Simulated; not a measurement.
# Zn3P2: the cost of one run

Program: an electronic-structure code. Level of theory: DFT PBE, scalar-relativistic, plane waves, PAW. These are calculated values, not measurements.

### Step 1. The system as given

Symmetry: P-3m1, No. 164, trigonal system. Conventional cell: a = 4.094 Å, b = 4.094 Å, c = 6.369 Å, α = 90.00°, β = 90.00°, γ = 120.00°. Around Zn (site symmetry -3m) lie 6 P at 2.83 Å. Around Zn (site symmetry 3m) lie 4 P at 2.47 to 2.55 Å. P (site symmetry 3m) has 7 Zn at 2.47 to 2.83 Å as nearest neighbours.

Coordinates:

```
CELL_PARAMETERS angstrom
4.09382 0.00000 0.00000
-2.04691 3.54535 0.00000
0.00000 0.00000 6.36932
ATOMIC_POSITIONS crystal
Zn 0.00000 0.00000 0.00000
Zn 0.33333 0.66667 0.64500
Zn 0.66667 0.33333 0.35500
P 0.33333 0.66667 0.24500
P 0.66667 0.33333 0.75500
```

This is candidate A: anti-A-type sesquioxide type (P-3m1, No. 164).

(A quick probe on a coarse mesh, which set the mesh and smearing, is not shown.)

### Step 3. Coarse relaxation (candidate A)

input.yaml

```yaml
crystal:
  lattice:
    - [4.0938177135, 0.0, 0.0]
    - [-2.0469088568, 3.5453501384, 0.0]
    - [0.0, 0.0, 6.3693153766]
  atoms:
    - { symbol: Zn, position: [0.0, 0.0, 0.0] }
    - { symbol: Zn, position: [0.3333333333, 0.6666666667, 0.645] }
    - { symbol: Zn, position: [0.6666666667, 0.3333333333, 0.355] }
    - { symbol: P, position: [0.3333333333, 0.6666666667, 0.245] }
    - { symbol: P, position: [0.6666666667, 0.3333333333, 0.755] }
basis:
  ecutwfc: 420
kpoints:
  mp_grid: { grid: [6, 6, 4] }
hamiltonian:
  xc: pbe
scf:
  occupations: { method: gaussian, width: 0.1 }
  lower_state_search: "off"
output:
  forces: true
  stress: true
  eigenvalues: true
relax:
  adjacent_minimum: "off"
  f_tol: 0.04
  max_steps: 70
  cell: { stress_tol: 0.4 }
```

Run with:

```sh
$ dft run input.yaml --threads 1 --pin off --max-ram 2560MiB --backend cpu --events-out ev --progress --plain --runs-dir out
```

**Question.** How long does this run take on 1 thread of Intel Xeon 6975P-C (Granite Rapids), shared host, and how much memory does it need?

About 14 s, with a peak of 0.45 GiB.
